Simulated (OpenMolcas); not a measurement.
**A workflow on [VN3H9Cl3]+ (fac-[VCl3(NH3)3]+)**

Aim: a series of 10 runs (ROHF/ANO-RCC-MB, CASSCF(1,5)/ANO-RCC-VDZ, CASPT2(1,5)/ANO-RCC-VDZ, PC-NEVPT2(1,5)/ANO-RCC-VDZ, MC-PDFT[tOreLYP](1,5)/ANO-RCC-VDZ, SC-NEVPT2(1,5)/ANO-RCC-VDZ, CASPT2[IPEA 0](1,5)/ANO-RCC-VDZ) of [VN3H9Cl3]+ (fac-[VCl3(NH3)3]+). 

The results are computed with OpenMolcas 26.06.

**1. Starting point**

[VN3H9Cl3]+ has 16 atoms, charge +1, and is taken as a doublet. As SMILES, `[NH3]->[V+](<-[NH3])(<-[NH3])([Cl])([Cl])[Cl]`. The shape comes from GFN2-xTB, which is rough for such elements, and wasn't checked as a minimum.

Bond lengths: V1–Cl2 2.003 Å, V1–N3 2.181 Å, V1–Cl7 2.118 Å, V1–N8 2.229 Å, V1–Cl12 2.108 Å, V1–N13 2.200 Å, N3–H4 1.019 Å, N3–H5 1.019 Å, N3–H6 1.020 Å, N8–H9 1.018 Å, N8–H10 1.018 Å, N8–H11 1.019 Å, N13–H14 1.019 Å, N13–H15 1.019 Å, N13–H16 1.020 Å. Some angles: Cl2–V1–N3 164.8°, Cl2–V1–Cl7 102.8°, Cl2–V1–N8 87.5°, Cl2–V1–Cl12 103.9°, Cl2–V1–N13 90.2°, N3–V1–Cl7 88.3°, N3–V1–N8 80.9°, N3–V1–Cl12 85.1°, N3–V1–N13 80.5°, Cl7–V1–N8 169.0°.

**2. The energy at ROHF/ANO-RCC-MB (DKH2) (run 1)**

Input file mol.xyz:

```xyz
16

V      0.519690     0.520320     0.619340
Cl     0.241290     0.331180     2.594160
N      0.375920     0.360750    -1.550600
H     -0.243930     1.079760    -1.921780
H      0.152960    -0.517770    -2.017100
H      1.318970     0.623950    -1.836350
Cl     2.624100     0.373000     0.427550
N     -1.698880     0.564590     0.408050
H     -2.106390     0.054120     1.189060
H     -2.158290     0.244590    -0.442250
H     -1.942040     1.546340     0.535540
Cl     0.425100     2.600290     0.290700
N      0.578610    -1.668910     0.410750
H     -0.260830    -2.179900     0.141170
H      0.829490    -1.975460     1.349600
H      1.344230    -1.956850    -0.197830
```

Input file step1.inp:

```
* Cl3H9N3V Hartree-Fock

&GATEWAY
  Coord=mol.xyz
  Basis=ANO-RCC-MB
  Group=NoSym

&SEWARD

&SCF
  UHF
  Charge=1
  Spin=2
  PrOrbitals=1 1

&RASSCF
  FileOrb=$Project.UnaOrb
  Spin=2
  Nactel=1 0 0
  Inactive=51
  Ras2=1
  OutOrbitals=Canonical
  OrbListing=Nothing
```

Run with:

```
export MOLCAS_MEM=1860
pymolcas step1.inp > step1.log
```

The program printed, cut to the lines that bear on the results:

```text
--- Start Module: gateway ---
[...]
--- Stop Module: gateway /rc=_RC_ALL_IS_WELL_ ---
[...]
      Basis functions           69
[...]
--- Start Module: scf ---
[...]
       Convergence after  41 Iterations
[...]
::    Total SCF energy                              -2499.1533845319
[...]
      Total spin, S                                     0.5363531667
[...]
--- Stop Module: scf /rc=_RC_ALL_IS_WELL_ ---
[...]
--- Start Module: rasscf ---
[...]
      Number of active orbitals                  1
[...]
      Spin quantum number                      0.5
[...]
      Active orbitals                            1
[...]
      Number of CSFs                             1
[...]
      Number of root(s) required                 1
[...]
      Convergence after 20 iterations
[...]
      printout of CI-coefficients larger than  0.05 for root  1
      energy=   -2499.150777
      conf/sym  1     Coeff  Weight
             1  u   1.00000 1.00000
      Natural orbitals and occupation numbers for root  1
      sym 1:   1.000000
      ************************************************************************************************************************
      *                                                    Final results                                                     *
[...]
::    RASSCF root number  1 Total energy:  -2499.15077723
[...]
      Total electronic charge=  103.000000
      Total            charge=    1.000000
[...]
      Dipole Moment (debye):
      Origin of the operator (angstrom)=    0.6187    0.6212    0.6471
                   X= -7.7092E+00               Y= -7.7245E+00               Z= -6.7052E+00           Total=  1.2809E+01
      Center of Charge (angstrom)
[...]
--- Stop Module: rasscf /rc=_RC_ALL_IS_WELL_ ---
[...]
```

It took 25 s on 1 thread of Arm Neoverse V2, shared host; peak memory 0.46 GiB.

**3. The vertical excitations at CASSCF(1,5)/ANO-RCC-VDZ (DKH2, RICD fitting, 5 states averaged) (run 2)**

mol.xyz is that of step 2.

Input file step2.input:

```
* Cl3H9N3V CASSCF

&GATEWAY
  Coord=mol.xyz
  Basis=ANO-RCC-MB
  Group=NoSym

&SEWARD

&RASSCF
  FileOrb=$CurrDir/step1.RasOrb
  Spin=2
  Nactel=1 0 0
  Inactive=51
  Ras2=5
  CIRoot=5 5 1
  OrbListing=Nothing
>>> COPY $Project.RunFile RUNFIL1
>>> COPY $Project.RasOrb INPORB

&GATEWAY
  Coord=mol.xyz
  Basis=ANO-RCC-VDZ
  Group=NoSym
  RICD

&SEWARD
>>> COPY $Project.RunFile RUNFIL2

&EXPBAS

&RASSCF
  FileOrb=$Project.ExpOrb
  Spin=2
  Nactel=1 0 0
  Inactive=51
  Ras2=5
  CIRoot=5 5 1
  OrbListing=Nothing
  OrbAppear=Compact
```

Run with:

```
export MOLCAS_MEM=1860
pymolcas step2.input > step2.log
```

The program printed:

```text
--- Start Module: gateway ---

                                              &GATEWAY

                       available to each process: 1.9 GB of memory, 1 thread

++    Symmetry information:
      ---------------------

                    Character Table for C1

                             E
                    a        1  x, y, xy, Rz, z, xz, Ry, yz, Rx, I
--

++    Basis set information:
      ----------------------

      Basis set label: V.ANO-RCC...4S3P1D.

      Electronic valence basis set:
      ------------------
      Associated Effective Charge  23.000000 au
      Associated Actual Charge     23.000000 au
      Nuclear Model: Point charge

      Shell  nPrim  nBasis  Cartesian Spherical Contaminant
         s      21       4        X
         p      15       3        X
         d      10       1                 X

      Basis set label: CL.ANO-RCC...3S2P.

      Electronic valence basis set:
      ------------------
      Associated Effective Charge  17.000000 au
      Associated Actual Charge     17.000000 au
      Nuclear Model: Point charge

      Shell  nPrim  nBasis  Cartesian Spherical Contaminant
         s      17       3        X
         p      12       2        X

      Basis set label: N.ANO-RCC...2S1P.

      Electronic valence basis set:
      ------------------
      Associated Effective Charge   7.000000 au
      Associated Actual Charge      7.000000 au
      Nuclear Model: Point charge

      Shell  nPrim  nBasis  Cartesian Spherical Contaminant
         s      14       2        X
         p       9       1        X

      Basis set label: H.ANO-RCC...1S.

      Electronic valence basis set:
      ------------------
      Associated Effective Charge   1.000000 au
      Associated Actual Charge      1.000000 au
      Nuclear Model: Point charge

      Shell  nPrim  nBasis  Cartesian Spherical Contaminant
         s       8       1        X

      Basis set label: CL.ANO-RCC...3S2P.

      Electronic valence basis set:
      ------------------
      Associated Effective Charge  17.000000 au
      Associated Actual Charge     17.000000 au
      Nuclear Model: Point charge

      Shell  nPrim  nBasis  Cartesian Spherical Contaminant
         s      17       3        X
         p      12       2        X

      Basis set label: N.ANO-RCC...2S1P.

      Electronic valence basis set:
      ------------------
      Associated Effective Charge   7.000000 au
      Associated Actual Charge      7.000000 au
      Nuclear Model: Point charge

      Shell  nPrim  nBasis  Cartesian Spherical Contaminant
         s      14       2        X
         p       9       1        X

      Basis set label: H.ANO-RCC...1S.

      Electronic valence basis set:
      ------------------
      Associated Effective Charge   1.000000 au
      Associated Actual Charge      1.000000 au
      Nuclear Model: Point charge

      Shell  nPrim  nBasis  Cartesian Spherical Contaminant
         s       8       1        X

      Basis set label: CL.ANO-RCC...3S2P.

      Electronic valence basis set:
      ------------------
      Associated Effective Charge  17.000000 au
      Associated Actual Charge     17.000000 au
      Nuclear Model: Point charge

      Shell  nPrim  nBasis  Cartesian Spherical Contaminant
         s      17       3        X
         p      12       2        X

      Basis set label: N.ANO-RCC...2S1P.

      Electronic valence basis set:
      ------------------
      Associated Effective Charge   7.000000 au
      Associated Actual Charge      7.000000 au
      Nuclear Model: Point charge

      Shell  nPrim  nBasis  Cartesian Spherical Contaminant
         s      14       2        X
         p       9       1        X

      Basis set label: H.ANO-RCC...1S.

      Electronic valence basis set:
      ------------------
      Associated Effective Charge   1.000000 au
      Associated Actual Charge      1.000000 au
      Nuclear Model: Point charge

      Shell  nPrim  nBasis  Cartesian Spherical Contaminant
         s       8       1        X
--

++    Molecular structure info:
      -------------------------

                    ************************************************
                    **** Cartesian Coordinates / bohr, angstrom ****
                    ************************************************

     Center  Label                x              y              z                     x              y              z
        1      V1               0.982072       0.983262       1.170383              0.519690       0.520320       0.619340
        2      CL2              0.455972       0.625839       4.902252              0.241290       0.331180       2.594160
        3      N3               0.710386       0.681719      -2.930209              0.375920       0.360750      -1.550600
[... 12 lines of this table left out ...]
       16      H16              2.540227      -3.697911      -0.373845              1.344230      -1.956850      -0.197830

                    *************************************************
                    **** InterNuclear Distances / bohr, angstrom ****
                    *************************************************

     Atom centers         bohr        angstrom
   10 H10       8 N8      1.923875        1.018071
    9 H9        8 N8      1.924017        1.018146
   15 H15      13 N13     1.925624        1.018996
[... 51 lines of this table left out ...]
    7 CL7       3 N3      5.658946        2.994585
--

            Nuclear Potential Energy            925.30966647 au

--- Stop Module: gateway /rc=_RC_ALL_IS_WELL_ ---

--- Start Module: seward ---

                                              &SEWARD

[... 93 lines left out ...]
      weights                                0.200 0.200 0.200 0.200 0.200
[... 38 lines left out ...]
      Convergence after 15 iterations
[... 10 lines left out ...]
      printout of CI-coefficients larger than  0.05 for root  1
[... 1 line left out ...]
      conf/sym  11111     Coeff  Weight
[... 5 lines left out ...]
      energy=   -2499.139930
[... 5 lines left out ...]
      printout of CI-coefficients larger than  0.05 for root  3
[... 1 line left out ...]
      conf/sym  11111     Coeff  Weight
[... 6 lines left out ...]
      energy=   -2499.049150
[... 5 lines left out ...]
      printout of CI-coefficients larger than  0.05 for root  5
[... 1 line left out ...]
      conf/sym  11111     Coeff  Weight
[... 6 lines left out ...]
      Natural orbitals and occupation numbers for root  2
[... 5 lines left out ...]
      Natural orbitals and occupation numbers for root  4
[... 6 lines left out ...]
      *                                                    Final results                                                     *
[... 6 lines left out ...]
      RASSCF energy for state  5                  -2499.04670032
[... 12 lines left out ...]
::    RASSCF root number  1 Total energy:  -2499.14824938
[... 1 line left out ...]
::    RASSCF root number  3 Total energy:  -2499.13571549
[... 1 line left out ...]
::    RASSCF root number  5 Total energy:  -2499.04670032
[... 34 lines left out ...]
      Dipole Moment (debye):
[... 135 lines left out ...]
      Dipole Moment (debye):
[... 134 lines left out ...]
      Dipole Moment (debye):
[... 134 lines left out ...]
      Dipole Moment (debye):
[... 136 lines left out ...]
      Dipole Moment (debye):
[... 104 lines left out ...]
      Natural orbitals for root   2 are written to the RASORB.2 file
[... 1 line left out ...]
      Natural orbitals for root   4 are written to the RASORB.4 file
[... 1 line left out ...]
      Spin density orbitals for root   1 are written to the SPDORB.1 file
[... 1 line left out ...]
      Spin density orbitals for root   3 are written to the SPDORB.3 file
[... 1 line left out ...]
      Spin density orbitals for root   5 are written to the SPDORB.5 file
[... 298 lines left out ...]
      weights                                0.200 0.200 0.200 0.200 0.200
[... 38 lines left out ...]
      Convergence after 16 iterations
[... 10 lines left out ...]
      printout of CI-coefficients larger than  0.05 for root  1
[... 1 line left out ...]
      conf/sym  11111     Coeff  Weight
[... 5 lines left out ...]
      energy=   -2499.398499
[... 6 lines left out ...]
      printout of CI-coefficients larger than  0.05 for root  3
[... 1 line left out ...]
      conf/sym  11111     Coeff  Weight
[... 5 lines left out ...]
      energy=   -2499.320190
[... 5 lines left out ...]
      printout of CI-coefficients larger than  0.05 for root  5
[... 1 line left out ...]
      conf/sym  11111     Coeff  Weight
[... 7 lines left out ...]
      Natural orbitals and occupation numbers for root  2
[... 5 lines left out ...]
      Natural orbitals and occupation numbers for root  4
[... 6 lines left out ...]
      *                                                    Final results                                                     *
[... 6 lines left out ...]
      RASSCF energy for state  5                  -2499.31457937
[... 12 lines left out ...]
::    RASSCF root number  1 Total energy:  -2499.40676292
[... 1 line left out ...]
::    RASSCF root number  3 Total energy:  -2499.39492242
[... 1 line left out ...]
::    RASSCF root number  5 Total energy:  -2499.31457937
[... 34 lines left out ...]
      Dipole Moment (debye):
[... 135 lines left out ...]
      Dipole Moment (debye):
[... 135 lines left out ...]
      Dipole Moment (debye):
[... 135 lines left out ...]
      Dipole Moment (debye):
[... 99 lines left out ...]
--

      Von Neumann Entropy (Root   5) =  0.50000

      Mulliken population analysis for root number:  5
      -----------------------------------------------

++    Molecular charges:
      ------------------

      Mulliken charges per centre
      ---------------------------

                V1      CL2     N3      H4      H5      H6      CL7     N8      H9      H10     H11     CL12
      Total   22.5751 17.0870  7.7638  0.6540  0.6936  0.6145 17.0938  7.7335  0.6532  0.6923  0.6224 17.1134

      N-E      0.4249 -0.0870 -0.7638  0.3460  0.3064  0.3855 -0.0938 -0.7335  0.3468  0.3077  0.3776 -0.1134

                N13     H14     H15     H16
      Total    7.7440  0.6866  0.6238  0.6491

      N-E     -0.7440  0.3134  0.3762  0.3509

      Total electronic charge=  103.000000

      Total            charge=    1.000000
--

      Expectation values of various properties for root number:  5
      -----------------------------------------------------------

++    Molecular properties:
      ---------------------

      Charge (e):
                      =    1.0000
      Dipole Moment (debye):
      Origin of the operator (angstrom)=    0.6187    0.6212    0.6471
                   X= -7.4407E+00               Y= -7.6338E+00               Z= -6.9939E+00           Total=  1.2750E+01
      Center of Charge (angstrom)
                     X=   -0.93042518               Y=   -0.96813037               Z=   -0.80897087
      Quadrupole Moment (debye*angstrom):
      Origin of the operator (angstrom)=    0.6187    0.6212    0.6471
                  XX= -6.1362E+01              XY=  5.6078E-01              XZ=  3.3290E+00              YY= -6.2213E+01
                  YZ=  3.5922E+00              ZZ= -6.3783E+01
      In traceless form (debye*angstrom)
                  XX=  1.6354E+00              XY=  8.4116E-01              XZ=  4.9936E+00              YY=  3.5951E-01
                  YZ=  5.3882E+00              ZZ= -1.9949E+00
--

      Mulliken spin population analysis for root number:  5
      ---------------------------------------------------

++    Molecular charges:
      ------------------

      Mulliken spin population per centre
      ---------------------------

                V1      CL2     N3      H4      H5      H6      CL7     N8      H9      H10     H11     CL12
      Total    0.7542  0.1163  0.0415  0.0002  0.0014 -0.0002  0.0175  0.0074 -0.0002  0.0004  0.0001  0.0434

                N13     H14     H15     H16
      Total    0.0172  0.0002 -0.0001  0.0006

      Total electronic spin=    1.000000
--

      LoProp population analysis for root number:  5
      -----------------------------------------------

++    LoProp analysis:
      ----------------

++    Static properties:
      ------------------

      LoProp Charges per center

                   V1       CL2      N3       H4       H5       H6       CL7      N8       H9       H10
      Nuclear     23.0000  17.0000   7.0000   1.0000   1.0000   1.0000  17.0000   7.0000   1.0000   1.0000
      Electronic -21.3373 -17.3931  -7.6383  -0.7395  -0.7546  -0.7278 -17.3727  -7.5969  -0.7398  -0.7524

      Total        1.6627  -0.3931  -0.6383   0.2605   0.2454   0.2722  -0.3727  -0.5969   0.2602   0.2476

                   H11      CL12     N13      H14      H15      H16
      Nuclear      1.0000  17.0000   7.0000   1.0000   1.0000   1.0000
      Electronic  -0.7270 -17.3976  -7.6067  -0.7511  -0.7301  -0.7351

      Total        0.2730  -0.3976  -0.6067   0.2489   0.2699   0.2649
--

      Natural Bond Order analysis for root number:  5

++    Natural Bond Order analysis
      ---------------------------
      Based on LoProp computed density
      -------------------------------------------------------------------------------------
      Atom A       Atom B       Bond Order
      -------------------------------------------------------------------------------------
      NBO located      1.019 non-bonded electrons on atom V1
      NBO located      0.996 non-bonded electrons on atom V1
      NBO located      1.002 non-bonded electrons on atom V1
      NBO located      0.999 non-bonded electrons on atom V1
      NBO located      1.000 non-bonded electrons on atom V1
      NBO located      1.000 non-bonded electrons on atom V1
      NBO located      1.000 non-bonded electrons on atom V1
      NBO located      1.000 non-bonded electrons on atom V1
      NBO located      1.000 non-bonded electrons on atom V1
      NBO located      0.932 non-bonded electrons on atom CL2
      NBO located      0.919 non-bonded electrons on atom CL2
      NBO located      0.997 non-bonded electrons on atom CL2
      NBO located      1.000 non-bonded electrons on atom CL2
      NBO located      1.000 non-bonded electrons on atom CL2
      NBO located      1.000 non-bonded electrons on atom CL2
      NBO located      1.000 non-bonded electrons on atom CL2
      NBO located      0.999 non-bonded electrons on atom N3
      NBO located      0.940 non-bonded electrons on atom CL7
      NBO located      0.944 non-bonded electrons on atom CL7
      NBO located      0.997 non-bonded electrons on atom CL7
      NBO located      1.000 non-bonded electrons on atom CL7
      NBO located      1.000 non-bonded electrons on atom CL7
      NBO located      1.000 non-bonded electrons on atom CL7
      NBO located      1.000 non-bonded electrons on atom CL7
      NBO located      1.000 non-bonded electrons on atom N8
      NBO located      0.939 non-bonded electrons on atom CL12
      NBO located      0.944 non-bonded electrons on atom CL12
      NBO located      0.997 non-bonded electrons on atom CL12
      NBO located      1.000 non-bonded electrons on atom CL12
      NBO located      1.000 non-bonded electrons on atom CL12
      NBO located      1.000 non-bonded electrons on atom CL12
      NBO located      1.000 non-bonded electrons on atom CL12
      NBO located      0.999 non-bonded electrons on atom N13
      The remaining   22.420 electrons are to be considered as diffuse
--

--

      Average orbitals are written to the RASORB file
      Natural orbitals for root   1 are written to the RASORB.1 file
      Natural orbitals for root   2 are written to the RASORB.2 file
      Natural orbitals for root   3 are written to the RASORB.3 file
      Natural orbitals for root   4 are written to the RASORB.4 file
      Natural orbitals for root   5 are written to the RASORB.5 file
      Spin density orbitals for root   1 are written to the SPDORB.1 file
      Spin density orbitals for root   2 are written to the SPDORB.2 file
      Spin density orbitals for root   3 are written to the SPDORB.3 file
      Spin density orbitals for root   4 are written to the SPDORB.4 file
      Spin density orbitals for root   5 are written to the SPDORB.5 file

--- Stop Module: rasscf /rc=_RC_ALL_IS_WELL_ ---
           step2.RasOrb step2.RasOrb.1 step2.RasOrb.2 step2.RasOrb.3 step2.RasOrb.4 step2.RasOrb.5 step2.rasscf.h5 step2.SpdOrb.1 step2.SpdOrb.2 step2.SpdOrb.3 step2.SpdOrb.4
           step2.SpdOrb.5 xmldump
--- Module rasscf spent 9 seconds ---

.##################.
.# Happy landing! #.
.##################.

    Timing: Wall=35.50 User=33.08 System=2.17
```

It took 36 s on 1 thread of Arm Neoverse V2, shared host; peak memory 0.46 GiB.

The roots found:

| excited state | energy (eV) |
| --- | --- |
| 1 | 0.225 |
| 2 | 0.322 |
| 3 | 2.356 |
| 4 | 2.508 |

Runs 3 to 7 aren't shown in full; the table further down has their settings and results.

[end of part 1 of 2]
